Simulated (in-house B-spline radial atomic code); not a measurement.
# Cf: a fraction of an electron removed from 5f

Aim: the energy of Cf as a fraction of an electron is removed from 5f, to see how far it bends away from a straight line.

The numbers are computed with in-house B-spline radial atomic code version 1 (scalar-relativistic (spin-free one-electron X2C) r2SCAN, spin-polarised, spherical fractional occupations, Fermi nucleus, basis-set limit), except any that are marked as measured or tabulated.

## Step 1: Starting point

| Item | Value |
| --- | --- |
| element | californium (Z = 98) |
| charge | 0 |
| electrons | 98 |
| configuration | [Rn] 5f10 7s2 |
| Hamiltonian | scalar-relativistic (X2C) |
| nucleus | Fermi, rms radius 5.843 fm |

The outer shells:

[Rn] 5f10 7s2
```
[Rn] core
5f [↑↓][↑↓][↑↓][↑ ][↑ ][↑ ][↑ ]
7s [↑↓]
```

Where spins are not typed, each open shell is filled with up spins first.

## Step 2: The start, at fraction 0

Input settings:

```ini
Z = 98
electrons = 98.0
configuration = [Rn] 5f10 7s2
hamiltonian = x2c
method = r2scan
spin_polarised = True
nucleus = fermi
rms_radius = 5.843482606682491
mass_number = 251
atomic_mass = 251.079587171
speed_of_light = 137.035999084
```

The program writes no log. Results of the run, from its result record (rounded, main fields):

```text
{
  "status": "converged",
  "scf [iteration, energy, orbital gradient]": [
    [1, -32955.7654449, 0.231],
    [2, -32955.7856105, 0.00264],
    [3, -32955.7856743, 0.00127],
    [4, -32955.785689, 0.000795],
    [5, -32955.7856832, 0.000518],
    [6, -32955.7856911, 0.00031],
    [7, -32955.7856959, 3.08e-05],
    [8, -32955.7856959, 1.19e-05],
    [9, -32955.7856959, 5.44e-06],
    [10, -32955.785696, 1.87e-06],
    [11, -32955.785696, 3.93e-07]
  ],
  "energy [hartree]": {"total": -32955.785696, "kinetic": 41893.7057552, "nuclear": -86537.2225002, "coulomb": 12235.6245469, "xc": -547.893497796},
  "orbitals [hartree, bohr; first row names the columns]": [
    ["name", "occ", "eps", "<r>", "<r^2>", "<1/r>", "r_max"],
    ["1s up", 1.0, -4959.4218, 0.011417, 0.00019101, 162.88, 0.0060999],
    ["1s down", 1.0, -4959.4219, 0.011417, 0.00019101, 162.88, 0.0060999],
    ["2s up", 1.0, -951.26164, 0.050881, 0.0031461, 39.43, 0.043448],
    ["2s down", 1.0, -951.26171, 0.050881, 0.0031461, 39.43, 0.043448],
    ["2p up", 3.0, -779.51566, 0.048402, 0.0028943, 27.029, 0.037074],
    ["2p down", 3.0, -779.51548, 0.048402, 0.0028943, 27.029, 0.037074],
    ["3s up", 1.0, -245.6153, 0.13349, 0.020574, 13.741, 0.12434],
    ["3s down", 1.0, -245.58773, 0.13349, 0.020572, 13.742, 0.12433],
    ["3p up", 3.0, -198.27136, 0.13859, 0.022424, 10.514, 0.12781],
    ["3p down", 3.0, -198.24246, 0.13858, 0.022422, 10.515, 0.12781],
    ["3d up", 5.0, -157.64282, 0.12777, 0.019085, 9.3734, 0.10538],
    ["3d down", 5.0, -157.62053, 0.12776, 0.019082, 9.3741, 0.10537],
    ["4s up", 1.0, -65.146787, 0.28864, 0.094209, 5.7446, 0.27631],
    ["4s down", 1.0, -65.134555, 0.28869, 0.094241, 5.7425, 0.27635],
    ["4p up", 3.0, -49.565873, 0.31184, 0.11061, 4.6425, 0.29652],
    ["4p down", 3.0, -49.558258, 0.31188, 0.11063, 4.6412, 0.29656],
    ["4d up", 5.0, -34.203672, 0.32457, 0.12124, 4.0989, 0.30066],
    ["4d down", 5.0, -34.194158, 0.32459, 0.12123, 4.098, 0.30071],
    ["5s up", 1.0, -14.886515, 0.59296, 0.39312, 2.528, 0.56668],
    ["5s down", 1.0, -14.812158, 0.59157, 0.39133, 2.5371, 0.56574],
    ["5p up", 3.0, -9.9314817, 0.66637, 0.49843, 2.0779, 0.62889],
    ["5p down", 3.0, -9.8294341, 0.66467, 0.49604, 2.0858, 0.62756],
    ["4f up", 7.0, -19.00015, 0.31608, 0.11624, 3.7372, 0.25834],
    ["4f down", 7.0, -18.978138, 0.31605, 0.11619, 3.7368, 0.25846],
    ["5d up", 5.0, -4.7717334, 0.77563, 0.68339, 1.7195, 0.70569],
    ["5d down", 5.0, -4.6486944, 0.77431, 0.68167, 1.7249, 0.70395],
    ["6s up", 1.0, -2.1380411, 1.3067, 1.9108, 1.0454, 1.1928],
    ["6s down", 1.0, -2.0439306, 1.3201, 1.9516, 1.0317, 1.1982],
    ["6p up", 3.0, -0.96021029, 1.6368, 3.0287, 0.79513, 1.4342],
    ["6p down", 3.0, -0.89932465, 1.6641, 3.1356, 0.77978, 1.4468],
    ["5f up", 7.0, -0.19643777, 1.18, 1.7438, 1.1458, 0.87021],
    ["5f down", 3.0, -0.086069504, 1.2395, 1.9994, 1.1152, 0.87225],
    ["7s up", 1.0, -0.15165294, 3.9622, 17.817, 0.31575, 3.3479],
    ["7s down", 1.0, -0.14459047, 4.0867, 18.975, 0.30566, 3.4423]
  ],
  "sum_r [bohr^k]": {"-1": 937.3008, "1": 58.3948, "2": 92.02677}
}
```

Wall time 0.55 s (1 thread, shared host).

Meta-GGA runs start from a PBE run whose iterations are not counted.

## Step 3: 0.11 electron removed from 5f

The settings differ from step 2 so:

```diff
@@ -1,4 +1,4 @@
 Z = 98
-electrons = 98.0
-configuration = [Rn] 5f10 7s2
+electrons = 97.89
+configuration = [Rn] 5f9.89 7s2
 hamiltonian = x2c
```

Main fields:

```text
{
  "status": "converged",
  "iterations": 11,
  "energy [hartree]": {"total": -32955.7739368, "kinetic": 41893.7653381, "nuclear": -86532.7225614, "coulomb": 12231.032379, "xc": -547.849092353},
  "orbitals [hartree, bohr; first row names the columns]": [
    ["name", "occ", "eps", "<r>"],
    ["1s up", 1.0, -4959.4683, 0.011417],
    ["1s down", 1.0, -4959.4684, 0.011417],
    ["2s up", 1.0, -951.3092, 0.050881],
    ["2s down", 1.0, -951.30927, 0.050881],
    ["2p up", 3.0, -779.56318, 0.048402],
    ["2p down", 3.0, -779.563, 0.048402],
    ["3s up", 1.0, -245.66424, 0.13349],
    ["3s down", 1.0, -245.6358, 0.13349],
    ["3p up", 3.0, -198.32032, 0.13859],
    ["3p down", 3.0, -198.2905, 0.13858],
    ["3d up", 5.0, -157.69168, 0.12777],
    ["3d down", 5.0, -157.66868, 0.12776],
    ["4s up", 1.0, -65.195507, 0.28864],
    ["4s down", 1.0, -65.18289, 0.28869],
    ["4p up", 3.0, -49.61451, 0.31184],
    ["4p down", 3.0, -49.606654, 0.31188],
    ["4d up", 5.0, -34.252352, 0.32457],
    ["4d down", 5.0, -34.242533, 0.32459],
    ["5s up", 1.0, -14.936131, 0.59296],
    ["5s down", 1.0, -14.859391, 0.59153],
    ["5p up", 3.0, -9.9811723, 0.66636],
    ["5p down", 3.0, -9.8758904, 0.6646],
    ["4f up", 7.0, -19.049098, 0.31608],
    ["4f down", 7.0, -19.026384, 0.31605],
    ["5d up", 5.0, -4.8210683, 0.77551],
    ["5d down", 5.0, -4.6941783, 0.77415],
    ["6s up", 1.0, -2.1823731, 1.3052],
    ["6s down", 1.0, -2.0855205, 1.319],
    ["6p up", 3.0, -1.0007048, 1.6324],
    ["6p down", 3.0, -0.93798818, 1.6602],
    ["5f up", 7.0, -0.24219042, 1.1727],
    ["5f down", 2.89, -0.12798066, 1.2283],
    ["7s up", 1.0, -0.17633167, 3.8803],
    ["7s down", 1.0, -0.16870243, 3.9972]
  ],
  "sum_r [bohr^k]": {"-1": 937.2551, "1": 57.97366, "2": 89.68267},
  "energy_minus_base [hartree]": 0.0117591845
}
```

It took 0.44 s on 1 thread, shared host.

energy_minus_base is the energy less that of the reference run.

## Step 4: 0.16 electron removed from 5f

The settings differ from step 3 so:

```diff
@@ -1,4 +1,4 @@
 Z = 98
-electrons = 97.89
-configuration = [Rn] 5f9.89 7s2
+electrons = 97.84
+configuration = [Rn] 5f9.84 7s2
 hamiltonian = x2c
```

Main fields:

```text
{
  "status": "converged",
  "iterations": 11,
  "energy [hartree]": {"total": -32955.7670507, "kinetic": 41893.7916389, "nuclear": -86530.6245304, "coulomb": 12228.8941269, "xc": -547.828286151},
  "orbitals [hartree, bohr; first row names the columns]": [
    ["name", "occ", "eps", "<r>"],
    ["1s up", 1.0, -4959.49, 0.011417],
    ["1s down", 1.0, -4959.4901, 0.011417],
    ["2s up", 1.0, -951.33137, 0.050881],
    ["2s down", 1.0, -951.33145, 0.050881],
    ["2p up", 3.0, -779.58534, 0.048402],
    ["2p down", 3.0, -779.58515, 0.048402],
    ["3s up", 1.0, -245.68706, 0.13349],
    ["3s down", 1.0, -245.65821, 0.13349],
    ["3p up", 3.0, -198.34315, 0.13859],
    ["3p down", 3.0, -198.31291, 0.13858],
    ["3d up", 5.0, -157.71445, 0.12777],
    ["3d down", 5.0, -157.69113, 0.12776],
    ["4s up", 1.0, -65.218219, 0.28864],
    ["4s down", 1.0, -65.205424, 0.28869],
    ["4p up", 3.0, -49.637182, 0.31184],
    ["4p down", 3.0, -49.629215, 0.31188],
    ["4d up", 5.0, -34.275043, 0.32457],
    ["4d down", 5.0, -34.265084, 0.32459],
    ["5s up", 1.0, -14.959244, 0.59296],
    ["5s down", 1.0, -14.881406, 0.59151],
    ["5p up", 3.0, -10.004313, 0.66635],
    ["5p down", 3.0, -9.8975416, 0.66457],
    ["4f up", 7.0, -19.071915, 0.31608],
    ["4f down", 7.0, -19.048877, 0.31605],
    ["5d up", 5.0, -4.844034, 0.77545],
    ["5d down", 5.0, -4.715371, 0.77407],
    ["6s up", 1.0, -2.2029744, 1.3045],
    ["6s down", 1.0, -2.1048651, 1.3184],
    ["6p up", 3.0, -1.019515, 1.6303],
    ["6p down", 3.0, -0.9559592, 1.6583],
    ["5f up", 7.0, -0.26348439, 1.1694],
    ["5f down", 2.84, -0.14750793, 1.2235],
    ["7s up", 1.0, -0.18782238, 3.8453],
    ["7s down", 1.0, -0.17992975, 3.9592]
  ],
  "sum_r [bohr^k]": {"-1": 937.2337, "1": 57.78933, "2": 88.69242},
  "energy_minus_base [hartree]": 0.0186452322
}
```

Wall time 0.45 s (1 thread, shared host).

## Step 5: 0.34 electron removed from 5f

The settings differ from step 4 so:

```diff
@@ -1,4 +1,4 @@
 Z = 98
-electrons = 97.84
-configuration = [Rn] 5f9.84 7s2
+electrons = 97.66
+configuration = [Rn] 5f9.66 7s2
 hamiltonian = x2c
```

Main fields:

```text
{
  "status": "converged",
  "iterations": 11,
  "energy [hartree]": {"total": -32955.7340207, "kinetic": 41893.8816823, "nuclear": -86522.8212794, "coulomb": 12220.9560055, "xc": -547.750429122},
  "orbitals [hartree, bohr; first row names the columns]": [
    ["name", "occ", "eps", "<r>"],
    ["1s up", 1.0, -4959.5706, 0.011417],
    ["1s down", 1.0, -4959.5707, 0.011417],
    ["2s up", 1.0, -951.41385, 0.050881],
    ["2s down", 1.0, -951.41392, 0.050881],
    ["2p up", 3.0, -779.66775, 0.048402],
    ["2p down", 3.0, -779.66755, 0.048402],
    ["3s up", 1.0, -245.77192, 0.13349],
    ["3s down", 1.0, -245.74159, 0.13349],
    ["3p up", 3.0, -198.42805, 0.13859],
    ["3p down", 3.0, -198.39626, 0.13858],
    ["3d up", 5.0, -157.79917, 0.12777],
    ["3d down", 5.0, -157.77465, 0.12776],
    ["4s up", 1.0, -65.302673, 0.28863],
    ["4s down", 1.0, -65.289227, 0.28869],
    ["4p up", 3.0, -49.721488, 0.31184],
    ["4p down", 3.0, -49.713112, 0.31189],
    ["4d up", 5.0, -34.359418, 0.32457],
    ["4d down", 5.0, -34.348944, 0.32459],
    ["5s up", 1.0, -15.045112, 0.59297],
    ["5s down", 1.0, -14.963245, 0.59144],
    ["5p up", 3.0, -10.090248, 0.66632],
    ["5p down", 3.0, -9.9780188, 0.66446],
    ["4f up", 7.0, -19.156753, 0.31608],
    ["4f down", 7.0, -19.132529, 0.31605],
    ["5d up", 5.0, -4.9292658, 0.77522],
    ["5d down", 5.0, -4.7941162, 0.77379],
    ["6s up", 1.0, -2.2792478, 1.302],
    ["6s down", 1.0, -2.1765699, 1.3164],
    ["6p up", 3.0, -1.0891211, 1.6229],
    ["6p down", 3.0, -1.0225124, 1.6515],
    ["5f up", 7.0, -0.34249397, 1.1582],
    ["5f down", 2.66, -0.22005845, 1.2079],
    ["7s up", 1.0, -0.23050418, 3.7288],
    ["7s down", 1.0, -0.221629, 3.8339]
  ],
  "sum_r [bohr^k]": {"-1": 937.1544, "1": 57.15713, "2": 85.44994},
  "energy_minus_base [hartree]": 0.0516752249
}
```

Run time: 0.44 s. Hardware: 1 thread, shared host.

## Step 6: 0.43 electron removed from 5f

The settings differ from step 5 so:

```diff
@@ -1,4 +1,4 @@
 Z = 98
-electrons = 97.66
-configuration = [Rn] 5f9.66 7s2
+electrons = 97.57
+configuration = [Rn] 5f9.57 7s2
 hamiltonian = x2c
```

Main fields:

```text
{
  "status": "converged",
  "iterations": 11,
  "energy [hartree]": {"total": -32955.7125337, "kinetic": 41893.9237051, "nuclear": -86518.7824487, "coulomb": 12216.8560947, "xc": -547.709884781},
  "orbitals [hartree, bohr; first row names the columns]": [
    ["name", "occ", "eps", "<r>"],
    ["1s up", 1.0, -4959.6124, 0.011417],
    ["1s down", 1.0, -4959.6124, 0.011417],
    ["2s up", 1.0, -951.45654, 0.050881],
    ["2s down", 1.0, -951.45661, 0.050881],
    ["2p up", 3.0, -779.71041, 0.048402],
    ["2p down", 3.0, -779.7102, 0.048402],
    ["3s up", 1.0, -245.81584, 0.13349],
    ["3s down", 1.0, -245.78476, 0.13349],
    ["3p up", 3.0, -198.47199, 0.13859],
    ["3p down", 3.0, -198.43942, 0.13858],
    ["3d up", 5.0, -157.84302, 0.12777],
    ["3d down", 5.0, -157.81789, 0.12776],
    ["4s up", 1.0, -65.346374, 0.28863],
    ["4s down", 1.0, -65.332598, 0.28869],
    ["4p up", 3.0, -49.765112, 0.31184],
    ["4p down", 3.0, -49.756528, 0.31189],
    ["4d up", 5.0, -34.403076, 0.32457],
    ["4d down", 5.0, -34.392339, 0.32459],
    ["5s up", 1.0, -15.089499, 0.59297],
    ["5s down", 1.0, -15.005577, 0.59141],
    ["5p up", 3.0, -10.134648, 0.6663],
    ["5p down", 3.0, -10.01964, 0.66439],
    ["4f up", 7.0, -19.20065, 0.31608],
    ["4f down", 7.0, -19.17582, 0.31605],
    ["5d up", 5.0, -4.973274, 0.77509],
    ["5d down", 5.0, -4.8348241, 0.77364],
    ["6s up", 1.0, -2.3185237, 1.3006],
    ["6s down", 1.0, -2.2135383, 1.3154],
    ["6p up", 3.0, -1.1249448, 1.6191],
    ["6p down", 3.0, -1.0567921, 1.6481],
    ["5f up", 7.0, -0.38328005, 1.1529],
    ["5f down", 2.57, -0.2575596, 1.2008],
    ["7s up", 1.0, -0.25257157, 3.6756],
    ["7s down", 1.0, -0.24318313, 3.7773]
  ],
  "sum_r [bohr^k]": {"-1": 937.1133, "1": 56.85715, "2": 83.98928},
  "energy_minus_base [hartree]": 0.0731622582
}
```

Run time: 0.44 s. Hardware: 1 thread, shared host.

## Step 7: 0.5 electron removed from 5f

The settings differ from step 6 so:

```diff
@@ -1,4 +1,4 @@
 Z = 98
-electrons = 97.57
-configuration = [Rn] 5f9.57 7s2
+electrons = 97.5
+configuration = [Rn] 5f9.5 7s2
 hamiltonian = x2c
```

Main fields:

```text
{
  "status": "converged",
  "iterations": 11,
  "energy [hartree]": {"total": -32955.6934678, "kinetic": 41893.9548906, "nuclear": -86515.5819491, "coulomb": 12213.6112457, "xc": -547.677655041},
  "orbitals [hartree, bohr; first row names the columns]": [
    ["name", "occ", "eps", "<r>"],
    ["1s up", 1.0, -4959.6454, 0.011417],
    ["1s down", 1.0, -4959.6455, 0.011417],
    ["2s up", 1.0, -951.49036, 0.050881],
    ["2s down", 1.0, -951.49044, 0.050881],
    ["2p up", 3.0, -779.74421, 0.048402],
    ["2p down", 3.0, -779.74399, 0.048402],
    ["3s up", 1.0, -245.85064, 0.13349],
    ["3s down", 1.0, -245.81897, 0.13349],
    ["3p up", 3.0, -198.50682, 0.13859],
    ["3p down", 3.0, -198.47362, 0.13858],
    ["3d up", 5.0, -157.87777, 0.12777],
    ["3d down", 5.0, -157.85216, 0.12776],
    ["4s up", 1.0, -65.381, 0.28863],
    ["4s down", 1.0, -65.366963, 0.28869],
    ["4p up", 3.0, -49.799675, 0.31184],
    ["4p down", 3.0, -49.790928, 0.31189],
    ["4d up", 5.0, -34.437667, 0.32457],
    ["4d down", 5.0, -34.426722, 0.32459],
    ["5s up", 1.0, -15.124647, 0.59297],
    ["5s down", 1.0, -15.039109, 0.59138],
    ["5p up", 3.0, -10.169798, 0.66628],
    ["5p down", 3.0, -10.052605, 0.66435],
    ["4f up", 7.0, -19.235429, 0.31608],
    ["4f down", 7.0, -19.210124, 0.31605],
    ["5d up", 5.0, -5.0080995, 0.77499],
    ["5d down", 5.0, -4.867058, 0.77352],
    ["6s up", 1.0, -2.3495556, 1.2996],
    ["6s down", 1.0, -2.2427657, 1.3145],
    ["6p up", 3.0, -1.1532413, 1.6161],
    ["6p down", 3.0, -1.0838801, 1.6453],
    ["5f up", 7.0, -0.415552, 1.1489],
    ["5f down", 2.5, -0.28725193, 1.1955],
    ["7s up", 1.0, -0.27005046, 3.6363],
    ["7s down", 1.0, -0.26025285, 3.7356]
  ],
  "sum_r [bohr^k]": {"-1": 937.0808, "1": 56.63031, "2": 82.91579},
  "energy_minus_base [hartree]": 0.0922281112
}
```

Wall time 0.47 s (1 thread, shared host).

## Step 8: 0.58 electron removed from 5f

The settings differ from step 7 so:

```diff
@@ -1,4 +1,4 @@
 Z = 98
-electrons = 97.5
-configuration = [Rn] 5f9.5 7s2
+electrons = 97.42
+configuration = [Rn] 5f9.42 7s2
 hamiltonian = x2c
```

Main fields:

```text
{
  "status": "converged",
  "iterations": 11,
  "energy [hartree]": {"total": -32955.6691126, "kinetic": 41893.9888461, "nuclear": -86511.8634112, "coulomb": 12209.8455608, "xc": -547.64010829},
  "orbitals [hartree, bohr; first row names the columns]": [
    ["name", "occ", "eps", "<r>"],
    ["1s up", 1.0, -4959.6838, 0.011417],
    ["1s down", 1.0, -4959.6839, 0.011417],
    ["2s up", 1.0, -951.52967, 0.050881],
    ["2s down", 1.0, -951.52974, 0.050881],
    ["2p up", 3.0, -779.78348, 0.048402],
    ["2p down", 3.0, -779.78326, 0.048402],
    ["3s up", 1.0, -245.89108, 0.13349],
    ["3s down", 1.0, -245.85873, 0.13349],
    ["3p up", 3.0, -198.54728, 0.13859],
    ["3p down", 3.0, -198.51337, 0.13858],
    ["3d up", 5.0, -157.91814, 0.12777],
    ["3d down", 5.0, -157.89198, 0.12776],
    ["4s up", 1.0, -65.421226, 0.28863],
    ["4s down", 1.0, -65.406889, 0.28869],
    ["4p up", 3.0, -49.839828, 0.31184],
    ["4p down", 3.0, -49.830892, 0.31189],
    ["4d up", 5.0, -34.477849, 0.32457],
    ["4d down", 5.0, -34.466665, 0.32459],
    ["5s up", 1.0, -15.165457, 0.59297],
    ["5s down", 1.0, -15.078054, 0.59135],
    ["5p up", 3.0, -10.210599, 0.66626],
    ["5p down", 3.0, -10.090887, 0.66429],
    ["4f up", 7.0, -19.27583, 0.31607],
    ["4f down", 7.0, -19.249976, 0.31605],
    ["5d up", 5.0, -5.0485112, 0.77487],
    ["5d down", 5.0, -4.9044819, 0.77337],
    ["6s up", 1.0, -2.3855129, 1.2984],
    ["6s down", 1.0, -2.2766508, 1.3136],
    ["6p up", 3.0, -1.1860212, 1.6127],
    ["6p down", 3.0, -1.1152713, 1.6421],
    ["5f up", 7.0, -0.45299664, 1.1444],
    ["5f down", 2.42, -0.32172238, 1.1897],
    ["7s up", 1.0, -0.2903513, 3.5933],
    ["7s down", 1.0, -0.28007596, 3.6902]
  ],
  "sum_r [bohr^k]": {"-1": 937.043, "1": 56.37743, "2": 81.74904},
  "energy_minus_base [hartree]": 0.116583394
}
```

Wall time 0.48 s (1 thread, shared host).

## Step 9: 0.7 electron removed from 5f

The settings differ from step 8 so:

```diff
@@ -1,4 +1,4 @@
 Z = 98
-electrons = 97.42
-configuration = [Rn] 5f9.42 7s2
+electrons = 97.3
+configuration = [Rn] 5f9.3 7s2
 hamiltonian = x2c
```

Main fields:

```text
{
  "status": "converged",
  "iterations": 11,
  "energy [hartree]": {"total": -32955.6273541, "kinetic": 41894.0362456, "nuclear": -86506.1690558, "coulomb": 12204.0878834, "xc": -547.582427366},
  "orbitals [hartree, bohr; first row names the columns]": [
    ["name", "occ", "eps", "<r>"],
    ["1s up", 1.0, -4959.7426, 0.011417],
    ["1s down", 1.0, -4959.7427, 0.011417],
    ["2s up", 1.0, -951.58985, 0.050881],
    ["2s down", 1.0, -951.58993, 0.050881],
    ["2p up", 3.0, -779.84362, 0.048402],
    ["2p down", 3.0, -779.84339, 0.048402],
    ["3s up", 1.0, -245.95301, 0.13349],
    ["3s down", 1.0, -245.91963, 0.13349],
    ["3p up", 3.0, -198.60923, 0.13859],
    ["3p down", 3.0, -198.57424, 0.13858],
    ["3d up", 5.0, -157.97997, 0.12777],
    ["3d down", 5.0, -157.95297, 0.12776],
    ["4s up", 1.0, -65.482816, 0.28863],
    ["4s down", 1.0, -65.468023, 0.2887],
    ["4p up", 3.0, -49.901304, 0.31184],
    ["4p down", 3.0, -49.892081, 0.31189],
    ["4d up", 5.0, -34.53937, 0.32457],
    ["4d down", 5.0, -34.527822, 0.32459],
    ["5s up", 1.0, -15.227896, 0.59297],
    ["5s down", 1.0, -15.137659, 0.5913],
    ["5p up", 3.0, -10.273007, 0.66623],
    ["5p down", 3.0, -10.14947, 0.6642],
    ["4f up", 7.0, -19.337687, 0.31607],
    ["4f down", 7.0, -19.310998, 0.31605],
    ["5d up", 5.0, -5.1102942, 0.77469],
    ["5d down", 5.0, -4.9617331, 0.77315],
    ["6s up", 1.0, -2.4403823, 1.2965],
    ["6s down", 1.0, -2.3283924, 1.3121],
    ["6p up", 3.0, -1.2360274, 1.6075],
    ["6p down", 3.0, -1.1631797, 1.6374],
    ["5f up", 7.0, -0.51023669, 1.1379],
    ["5f down", 2.3, -0.37444965, 1.1815],
    ["7s up", 1.0, -0.32142602, 3.5325],
    ["7s down", 1.0, -0.31041542, 3.6263]
  ],
  "sum_r [bohr^k]": {"-1": 936.9851, "1": 56.00968, "2": 80.10598},
  "energy_minus_base [hartree]": 0.158341821
}
```

Run time: 0.48 s. Hardware: 1 thread, shared host.

(Part 1 of 2 ends here.)
